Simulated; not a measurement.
# N on a two-dimensional sheet of Nb₂N of the M2X type: an adsorbate along a line and in height, part 2 of 2

Aim: map the energy of N on a two-dimensional sheet of Nb₂N of the M2X type (3 atoms of substrate and one adsorbate in a 1 × 1 cell) over two coordinates, and find its wells, ridges and stiffness.

DFT PBE+D3(BJ), scalar-relativistic, plane waves, PAW.

**8. The run at (1.8 Å, 1.43 Å)**

The input, input.yaml:

```yaml
crystal:
  lattice:
    - [3.1149508386, 0.0, 0.0]
    - [-1.5574754193, 2.6976265578, 0.0]
    - [0.0, 0.0, 19.2644701029]
  atoms:
    - { symbol: Nb, position: [0.3333333333, 0.6666666667, 0.3251825806] }
    - { symbol: Nb, position: [0.6666666667, 0.3333333333, 0.207636129] }
    - { symbol: "N", position: [0.0, 0.0, 0.2664093548] }
    - { symbol: "N", position: [0.6666666667, 0.3333333333, 0.3994124968], spin: 3.0 }
basis:
  ecutwfc: 420
kpoints:
  mp_grid: { grid: [9, 9, 1] }
hamiltonian:
  xc: pbe
  pseudopotentials: { kind: paw, paw: { folder: soft_1 } }
  dispersion: d3bj
scf:
  occupations: { method: gaussian, width: 0.1 }
output:
  forces: true
  eigenvalues: true
  populations: true
magnetization:
  spin_polarized: true
efield:
  axis: 3
  dipole_correction: true
  ramp_width: 0.04
```

Command:

```
> dft run input.yaml --threads 1 --pin off --max-ram 3072MiB --backend cpu --events-out ev --progress --plain --runs-dir out
```

What it wrote, cut to the lines that bear on the results:

```text
Warning: RAYON_NUM_THREADS=1 ignored (pool sized by the plan → 1); use --threads N
[...]
Pseudopotentials: kind: paw
Pseudopotential: Nb, paw, valence charge 13, recommended cutoff 420 eV (normal), <dir>
Pseudopotential: N, paw, valence charge 5, recommended cutoff 420 eV (normal), <dir>
Functional definition: PBE
[...]
Crystal: 4 atoms, lattice volume = 161.879 Å³
Basis set: ecut = 420 eV, 3161 PW (Γ), exchange–correlation on 48×48×270 points (8 copies of the dense FFT grid, shifted against one another)
Bands: 24, of which v1, the nominal top of the filled ones, is band 18 counted from 1 (17 counted from 0)
Symmetry: 6 space group operations
k-points: 12 of 81 (time reversal used)
[...]
Starting moments: Σ|m| = 3 μB on 1 of 4 sites
[...]
SCF iter   1: F=—  HF=-9877.416591 eV  |F-HF|=—  |Δ(HF+E_count)|=         —  Δρ=7.64e-2 (↑5.37e-2 ↓7.64e-2)  dr2=2.42e1  dr2_m=3.49e0  M=0.044 μB ∫|m|=0.609 μB  β_m=0.30  ethr=3.10e-3  p=-0.000 e·Å  D=-1.01e-7 V/Å  ΔV_dip=0.00 eV  dr2_dipole=2.55e0  V_vac-E_F(+/−)=6.06/6.06 eV  ⟨swp⟩=8.2  [...]
WARN: the starting moments were not kept: the SCF closed with an absolute magnetisation of 3.2e-5 μB, where they sum to 3 μB in size (1 site). That is at most 0.1 of that sum. Measured as dr2_m measures the in/out step, that magnetisation stands 1.3e-10 eV from none, at or under the [...]
Per-site moments (μB) at R_I (Å): [(4.2939020430143225e-7, 0.8766243683202489), (-5.469061434806434e-6, 0.8766243683202489), (-5.964986299515086e-7, 0.8766243683202489), (1.5275957769832514e-6, 0.9477815876256601)]
Free energy (F): -9873.599357 eV
[...]
E sigma→0 (E₀):  -9873.594041 eV
Entropy (-TS):   -0.010632 eV (-2.658 meV/atom)
Fermi energy:    0.353684 eV
Dipole field:    D = -0.190378 V/Å  (p = -0.170312 e·Å, saw-weighted, corrected)
Work function:   Φ+ = 8.1880 eV   Φ− = 4.5204 eV
Levels:          The Fermi level and band energies are counted from a zero that moves with the ramp; work functions are not
[...]
--- Forces (eV/Å), atoms counted from 1 ---
  atom   1  Nb     0.00000000     0.00000000     7.07849806
  atom   2  Nb    -0.00000000    -0.00000000    -1.49621457
  atom   3  N     -0.00000000     0.00000000    -0.87726143
  atom   4  N     -0.00000000    -0.00000000    -4.70501925
[...]
--- Band table (eV; the first three rows and the last of 24) ---
[... band rows left out ...]
[...]
--- Löwdin populations: 4 sites ---
  site symbol       q [e]    m [muB]
     0     Nb     12.2166    -0.0000
     1     Nb     12.6625    -0.0000
     2      N      5.5102    -0.0000
     3      N      5.4035     0.0000
  spilling = 0.005755 (of n_electrons = 36.000000)
```

Wall time 35 s (1 thread of Arm Neoverse N1, shared host); peak memory 0.39 GiB.

From the log: work function 8.19 eV (top face), 4.52 eV (bottom face); dipole along +c -0.170 e·Å per cell.

**9. The run at (1.8 Å, 4.11 Å)**

Edit input.yaml of step 8 so:

```diff
@@ -9,3 +9,3 @@
     - { symbol: "N", position: [0.0, 0.0, 0.2664093548] }
-    - { symbol: "N", position: [0.6666666667, 0.3333333333, 0.3994124968], spin: 3.0 }
+    - { symbol: "N", position: [0.6666666667, 0.3333333333, 0.5385287032], spin: 3.0 }
 basis:
```

Command:

```
> dft run input.yaml --threads 1 --pin off --max-ram 3072MiB --backend cpu --events-out ev --progress --plain --runs-dir out
```

What it wrote, cut to the lines that bear on the results:

```text
[...]
SCF converged after 10 iterations
Magnetization: 2.9226 μB (19.4613 up, 16.5387 down)
Absolute magnetization: 3.0088 μB (∫|ρ↑−ρ↓|, with the PAW one-centre terms)
Spin contamination: 0.0939 ħ² per cell (⟨S²⟩ above its minimum at these occupations)
Per-site moments (μB) at R_I (Å): [(0.0034116130767067525, 0.8766243683202489), (0.0009755183972310619, 0.8766243683202489), (-0.0014943063662072825, 0.8766243683202489), (2.7653495923389806, 1.2849172209303017)]
Free energy (F): -9868.073796 eV
[...]
E sigma→0 (E₀):  -9868.067395 eV
Entropy (-TS):   -0.012802 eV (-3.200 meV/atom)
Fermi energy:    1.514839 eV
Dipole field:    D = -0.056135 V/Å  (p = -0.050218 e·Å, saw-weighted, corrected)
Work function:   Φ+ = 5.6846 eV   Φ− = 4.6031 eV
Levels:          The Fermi level and band energies are counted from a zero that moves with the ramp; work functions are not
Vacuum region:   at the solve's end the planar-averaged density reaches 1.19e-5 e/Å³ inside the ramp window [0.8012, 0.9450] (bound 1e-5 e/Å³)
[...]
--- Forces (eV/Å), atoms counted from 1 ---
  atom   1  Nb     0.00000000     0.00000000     0.08842457
  atom   2  Nb     0.00000000    -0.00000000     0.02760756
  atom   3  N      0.00000000    -0.00000000     0.01813044
  atom   4  N     -0.00000000    -0.00000000    -0.13414926
[...]
--- Band table (eV; the first three rows and the last of 24) ---
  k-point 0 ↑: bands = ["-53.9980", "-53.8383", "-30.6671", "-29.7572", "-29.7085", "-29.7085", "-29.5918", "-29.5918", "-14.8628", "-13.1357", "-6.1497", "-4.8770", "-4.8770", "-1.6264", "-0.0668", "-0.0668", "-0.0037", "0.6796", "0.6796", "0.9041", "1.2048", "2.5743", "2.5743", "3.0434"]
[...]
--- Löwdin populations: 4 sites ---
  site symbol       q [e]    m [muB]
     0     Nb     12.6271    -0.0225
     1     Nb     12.6515    -0.0050
     2      N      5.4778    -0.0036
     3      N      5.0280     2.9548
  spilling = 0.005989 (of n_electrons = 36.000000)
```

Wall time 24 s (1 thread of Arm Neoverse N1, shared host); peak memory 0.4 GiB.

Read from this run: work function 5.68 eV (top face), 4.60 eV (bottom face); dipole along +c -0.050 e·Å per cell.

**10. Point (4.2 Å, 1.43 Å)**

Edit input.yaml of step 9 so:

```diff
@@ -9,3 +9,3 @@
     - { symbol: "N", position: [0.0, 0.0, 0.2664093548] }
-    - { symbol: "N", position: [0.6666666667, 0.3333333333, 0.5385287032], spin: 3.0 }
+    - { symbol: "N", position: [1.1111111111, -0.1111111111, 0.3994124968], spin: 3.0 }
 basis:
@@ -24,2 +24,6 @@
   populations: true
+  write_density: true
+  write_potential: true
+  elf: true
+  volumetric_format: npy
 magnetization:
```

Command:

```
> dft run input.yaml --threads 1 --pin off --max-ram 3072MiB --backend cpu --events-out ev --progress --plain --runs-dir out
```

What it wrote, cut to the lines that bear on the results:

```text
[...]
WARN: the starting moments were not kept: the SCF closed with an absolute magnetisation of 1.0e-5 μB, where they sum to 3 μB in size (1 site). That is at most 0.1 of that sum. Measured as dr2_m measures the in/out step, that magnetisation stands 1.3e-11 eV from none, at or under the [...]
WARN: The output density's exchange-correlation potential varies sharply where the density is thin. Do not read a vacuum level from v_tot or v_xc, or from such a field of the output density. On a cell that repeats whose density bears no net charge and no dipole along the vacuum's axis use [...]
SCF converged after 15 iterations
Magnetization: 0.0000 μB (18.0000 up, 18.0000 down)
Absolute magnetization: 0.0000 μB (∫|ρ↑−ρ↓|, with the PAW one-centre terms)
Spin contamination: 0.0000 ħ² per cell (⟨S²⟩ above its minimum at these occupations)
Per-site moments (μB) at R_I (Å): [(4.2480239137070565e-8, 0.7697706969096969), (1.507864113627194e-6, 0.876624368255564), (3.2192570785941104e-8, 0.876624368255564), (-6.365836826037303e-7, 0.7697706969096969)]
Free energy (F): -9872.883355 eV
[...]
E sigma→0 (E₀):  -9872.877888 eV
Entropy (-TS):   -0.010933 eV (-2.733 meV/atom)
Fermi energy:    0.419244 eV
Dipole field:    D = -0.155689 V/Å  (p = -0.139279 e·Å, saw-weighted, corrected)
Work function:   Φ+ = 7.8807 eV   Φ− = 4.8814 eV
Levels:          The Fermi level and band energies are counted from a zero that moves with the ramp; work functions are not
[...]
--- Forces (eV/Å), atoms counted from 1 ---
  atom   1  Nb     0.70818638    -0.40887160     5.70475444
  atom   2  Nb    -0.23353395     0.13483089    -1.88126836
  atom   3  N      0.32971570    -0.19036145    -1.89432397
  atom   4  N     -0.80437249     0.46440467    -1.92915165
[...]
--- Band table (eV; the first three rows and the last of 50) ---
  k-point 0 ↑: bands = ["-55.0012", "-54.8227", "-31.6672", "-30.7979", "-30.7705", "-30.7489", "-30.6473", "-30.6439", "-16.0256", "-12.0561", "-7.1538", "-5.9963", "-5.9866", "-1.9209", "-1.6924", "-1.0200", "-0.3109", "0.3915", "0.4793", "1.2734", "1.7872", "2.1898", "2.5286", "3.2543"]
[...]
--- Löwdin populations: 4 sites ---
  site symbol       q [e]    m [muB]
     0     Nb     12.2658     0.0000
     1     Nb     12.6484     0.0000
     2      N      5.5319     0.0000
     3      N      5.3372    -0.0000
  spilling = 0.006020 (of n_electrons = 36.000000)
```

It took 66 s on 1 thread of Arm Neoverse N1, shared host; peak memory 0.46 GiB.

This gives work function 7.88 eV (top face), 4.88 eV (bottom face); dipole along +c -0.139 e·Å per cell.

Plane-averaged electrostatic potential energy of an electron across the slab, counted from the Fermi level:

z (Å), V (eV) and a bar:
```
     0.00       4.88 ###########################
     0.29       4.87 ###########################
     0.57       4.86 ###########################
     0.86       4.84 ###########################
     1.14       4.80 ###########################
     1.43       4.71 ###########################
     1.71       4.56 ##########################
     2.00       4.25 ##########################
     2.28       3.69 #########################
     2.57       2.64 ########################
     2.85       0.71 ######################
     3.14      -3.27 ##################
     3.42      -9.95 ###########
     3.71     -16.33 ####
     4.00     -19.12 #
     4.28     -17.14 ###
     4.57     -13.45 #######
     4.85     -11.47 #########
     5.14     -11.12 #########
     5.42     -11.66 #########
     5.71     -13.92 ######
     5.99     -17.80 ##
     6.28     -19.59 
     6.56     -16.47 ###
     6.85      -9.91 ###########
     7.13      -4.84 ################
     7.42      -4.38 #################
     7.71      -3.90 #################
     7.99      -0.59 #####################
     8.28       4.15 ##########################
     8.56       6.73 #############################
     8.85       7.46 ##############################
     9.13       7.73 ##############################
     9.42       7.83 ##############################
     9.70       7.86 ##############################
     9.99       7.87 ##############################
    10.27       7.88 ##############################
    10.56       7.88 ##############################
    10.85       7.88 ##############################
    11.13       7.88 ##############################
    11.42       7.88 ##############################
    11.70       7.88 ##############################
    11.99       7.88 ##############################
    12.27       7.88 ##############################
    12.56       7.88 ##############################
    12.84       7.88 ##############################
    13.13       7.88 ##############################
    13.41       7.88 ##############################
```

Per atom:

| atom | Löwdin electrons |
| --- | --- |
| Nb1 | 12.27 |
| Nb2 | 12.65 |
| N3 | 5.53 |
| N4 | 5.34 |

The Löwdin counts miss 0.22 of the 36 electrons, which the atomic orbitals do not span, so they are no charges.

Axes a, b and c in the maps are those of this run's conventional cell (a, b, c = 5.395, 3.115, 19.264 Å).

Density in a lattice plane of the grid's cell (edges 5.40 and 19.26 Å, at 0.000 of the third edge), which holds Nb and N.

Ten even steps from '0' (0.00 e/Å³) to '9' (4.78 e/Å³):
```
000000
000000
000000
000000
000000
000000
000000
000000
000000
000000
000000
360000
029100
319100
610031
000192
000000
000000
000000
000000
```
Columns run along the first of these edges and rows up along the second, over one cell in 6 and 20 even steps from the bottom left corner. Atoms in the plane (fractional): Nb at (0.33, 0.33), Nb at (0.67, 0.21), N at (0.00, 0.27), N at (0.11, 0.40).

ELF in the same plane.

Ten even steps from '0' (0.00) to '9' (0.85):
```
000000
000000
000000
000000
000000
000000
000000
000000
000000
110000
991000
954001
348231
928335
562154
437424
868222
534101
000000
000000
```
Columns run along the first of these edges and rows up along the second, over one cell in 6 and 20 even steps from the bottom left corner. Atoms in the plane (fractional): Nb at (0.33, 0.33), Nb at (0.67, 0.21), N at (0.00, 0.27), N at (0.11, 0.40).

Both are smooth fields of the valence electrons: close to the nuclei they are not physical.

Maxima of ELF outside the ion cores: 0.92 beside N, off the lines to its neighbours, 0.7 Å from N; 0.84 on the N–Nb line, 0.6 Å from N; 0.82 in the shell around N, 0.6 Å from N.

**11. The run at (4.2 Å, 2.91 Å)**

Edit input.yaml of step 10 so:

```diff
@@ -9,3 +9,3 @@
     - { symbol: "N", position: [0.0, 0.0, 0.2664093548] }
-    - { symbol: "N", position: [1.1111111111, -0.1111111111, 0.3994124968], spin: 3.0 }
+    - { symbol: "N", position: [1.1111111111, -0.1111111111, 0.4762378645], spin: 3.0 }
 basis:
@@ -24,6 +24,2 @@
   populations: true
-  write_density: true
-  write_potential: true
-  elf: true
-  volumetric_format: npy
 magnetization:
```

Command:

```
> dft run input.yaml --threads 1 --pin off --max-ram 3072MiB --backend cpu --events-out ev --progress --plain --runs-dir out
```

What it wrote, cut to the lines that bear on the results:

```text
Warning: RAYON_NUM_THREADS=1 ignored (pool sized by the plan → 1); use --threads N
[...]
[... 4 set-up lines as earlier in the session ...]
[...]
Crystal: 4 atoms, lattice volume = 161.879 Å³
Basis set: ecut = 420 eV, 3161 PW (Γ), exchange–correlation on 48×48×270 points (8 copies of the dense FFT grid, shifted against one another)
Bands: 24, of which v1, the nominal top of the filled ones, is band 18 counted from 1 (17 counted from 0)
[... 1 set-up line as earlier in the session ...]
k-points: 25 of 81 (time reversal used)
[...]
Starting moments: Σ|m| = 3 μB on 1 of 4 sites
[...]
Free energy (F): -9868.655143 eV
[...]
E sigma→0 (E₀):  -9868.648340 eV
Entropy (-TS):   -0.013607 eV (-3.402 meV/atom)
Fermi energy:    1.192838 eV
Dipole field:    D = -0.097462 V/Å  (p = -0.087190 e·Å, saw-weighted, corrected)
Work function:   Φ+ = 6.4964 eV   Φ− = 4.6189 eV
Levels:          The Fermi level and band energies are counted from a zero that moves with the ramp; work functions are not
[...]
--- Forces (eV/Å), atoms counted from 1 ---
  atom   1  Nb    -0.10672426     0.06161728     1.18328045
  atom   2  Nb     0.01546410    -0.00892820    -0.12109361
  atom   3  N      0.00195191    -0.00112694     0.10277871
  atom   4  N      0.08932090    -0.05156945    -1.16488881
[...]
--- Band table (eV; the first three rows and the last of 50) ---
[... band rows left out ...]
[...]
--- Löwdin populations: 4 sites ---
  site symbol       q [e]    m [muB]
     0     Nb     12.5481    -0.2551
     1     Nb     12.6475     0.0634
     2      N      5.4684    -0.0184
     3      N      5.1280     2.6015
  spilling = 0.005778 (of n_electrons = 36.000000)
```

Run time: 51 s. Hardware: 1 thread of Arm Neoverse N1, shared host; peak memory 0.45 GiB.

This gives work function 6.50 eV (top face), 4.62 eV (bottom face); dipole along +c -0.087 e·Å per cell.

**12. All points together**

62 points were computed, and 10 have no value (skipped by design, atoms too close, or no result). Energies in eV, from the lowest computed point:

| height of N4 above the plane of Nb1 (Å) ↓, position of N4 along the long diagonal of the hexagonal surface cell, from above Nb1 (Å) → | 0.0 | 0.6 | 1.2 | 1.8 | 2.4 | 3.0 | 3.6 | 4.2 | 4.8 |
| --- | --- | --- | --- | --- | --- | --- | --- | --- | --- |
| 4.11 | 6.7 | 6.7 | 6.7 | 6.7 | 6.7 | 6.7 | 6.7 | 6.7 | 6.7 |
| 3.41 | 6.5 | 6.5 | 6.5 | 6.5 | 6.5 | 6.5 | 6.5 | 6.5 | 6.5 |
| 2.91 | 6.0 | 6.1 | 6.1 | 6.2 | 6.1 | 6.1 | 6.2 | 6.1 | 6.1 |
| 2.51 | 5.3 | 5.4 | 5.5 | 5.5 | 5.5 | 5.5 | 5.6 | 5.5 | 5.4 |
| 2.15 | 4.1 | 4.2 | 4.4 | 4.5 | 4.5 | 4.5 | 4.6 | 4.5 | 4.2 |
| 1.79 | 2.9 | 2.8 | 2.8 | 2.9 | 3.0 | 3.2 | 3.3 | 3.1 | 2.9 |
| 1.43 | – | – | 1.5 | 1.2 | 1.4 | 1.7 | 1.7 | 1.9 | – |
| 1.07 | – | – | – | 0.0 | – | – | 0.9 | – | – |

On the same grid, magnetic moment (μB per cell):

| height of N4 above the plane of Nb1 (Å) ↓, position of N4 along the long diagonal of the hexagonal surface cell, from above Nb1 (Å) → | 0.0 | 0.6 | 1.2 | 1.8 | 2.4 | 3.0 | 3.6 | 4.2 | 4.8 |
| --- | --- | --- | --- | --- | --- | --- | --- | --- | --- |
| 4.11 | 2.93 | 2.93 | 2.92 | 2.92 | 2.92 | 2.92 | 2.92 | 2.93 | 2.93 |
| 3.41 | 2.68 | 2.69 | 2.68 | 2.68 | 2.68 | 2.69 | 2.70 | 2.69 | 2.69 |
| 2.91 | 2.53 | 2.47 | 2.27 | 2.20 | 2.26 | 2.34 | 2.39 | 2.38 | 2.48 |
| 2.51 | 2.06 | 2.01 | 1.82 | 1.73 | 1.86 | 1.92 | 1.93 | 2.00 | 2.04 |
| 2.15 | 0.70 | 0.76 | 1.00 | 1.30 | 1.33 | 1.40 | 1.12 | 1.15 | 0.84 |
| 1.79 | 0.00 | 0.00 | 0.02 | 0.00 | 0.00 | 0.14 | −0.21 | 0.48 | 0.00 |
| 1.43 | – | – | 0.00 | 0.00 | 0.00 | 0.00 | 0.21 | 0.00 | – |
| 1.07 | – | – | – | 0.00 | – | – | 0.43 | – | – |

**13. Outcome**

The summary covers parts 1 to 2.

| quantity | value |
| --- | --- |
| lowest point | (1.8 Å, 1.07 Å) [nearest 3 Nb at 2.09 Å] |
| highest computed point (blank points may lie higher) | (1.8 Å, 4.11 Å), 6.7 eV above the lowest |
| magnetic moment (μB per cell) | −0.21 at (3.6 Å, 1.79 Å) to 2.93 at (0.0 Å, 4.11 Å); 0.00 at the lowest point |
| time for all points | 47 min on 1 thread, shared host |

What this shows: The lowest computed point is at (1.8 Å, 1.07 Å) [nearest 3 Nb at 2.09 Å]. It lies at the edge of the scanned range, so the true minimum may lie outside. The highest computed point, (1.8 Å, 4.11 Å), lies 6.7 eV above the lowest. The host is rigid and the atom is kept to this plane, so wells and barriers of the map are not those of diffusion. The gap on the mesh closes on part of the grid. 
